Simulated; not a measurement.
# Zr2NF2: the cost of one run

Program: an electronic-structure code. Level of theory: DFT PBE+D3(BJ), scalar-relativistic, plane waves, PAW. These are calculated values, not measurements.

2 further runs of the same task are left out: 2 set aside as unsound or not needed.

### 1 Starting point

The structure is trigonal, space group P-3m1 (No. 164). The conventional cell has a = 3.273 Å, b = 3.273 Å, c = 34.000 Å, α = 90.00°, β = 90.00°, γ = 120.00°. Around Zr (site symmetry 3m) lie 3 N at 2.22 Å and 3 F at 2.31 Å. Around N (site symmetry -3m) lie 6 Zr at 2.22 Å. F (site symmetry 3m) has 3 Zr at 2.31 Å as nearest neighbours.

As a file:

```
Zr N F
1.0
     3.27345    0.00000    0.00000
    -1.63673    2.83489    0.00000
     0.00000    0.00000   34.00000
Zr N F
2 1 2
Direct
  0.33333 0.66667 0.53428
  0.66667 0.33333 0.46572
  0.00000 0.00000 0.50000
  0.66667 0.33333 0.57346
  0.33333 0.66667 0.42654
```

This is the layer as relaxed in an earlier run (-10376.1908 eV a cell), work function 3.58 eV.

### 2 Electronic structure of the layer

The sheet is isolated along c: the input cuts the Coulomb interaction between periodic copies.

The input, input.yaml:

```yaml
crystal:
  lattice:
    - [3.2734504006, 0.0, 0.0]
    - [-1.6367252003, 2.8348912049, 0.0]
    - [0.0, 0.0, 34.0]
  atoms:
    - { symbol: Zr, position: [0.3333333333, 0.6666666667, 0.5342809653] }
    - { symbol: Zr, position: [0.6666666667, 0.3333333333, 0.4657190347] }
    - { symbol: "N", position: [0.0, 0.0, 0.5] }
    - { symbol: F, position: [0.6666666667, 0.3333333333, 0.5734640875] }
    - { symbol: F, position: [0.3333333333, 0.6666666667, 0.4265359125] }
  periodic: [true, true, false]
basis:
  ecutwfc: 420
kpoints:
  mp_grid: { grid: [12, 12, 1] }
  band_path:
    path:
      - [0, 0, 0]
      - [0.5, 0, 0]
      - [0.333333333333, 0.333333333333, 0]
      - [0, 0, 0]
    npoints: 16
hamiltonian:
  xc: pbe
  dispersion: d3bj
scf:
  occupations: { method: gaussian, width: 0.1 }
output:
  forces: true
  stress: true
  eigenvalues: true
  populations: true
  dos: { projected: true, de: 0.02, nscf_kmesh: { grid: [24, 24, 1] } }
  bader: true
```

Q: Estimate wall time and peak memory on 1 thread of an x86-64 CPU, shared host.

About 97 s, with a peak of 0.73 GiB.
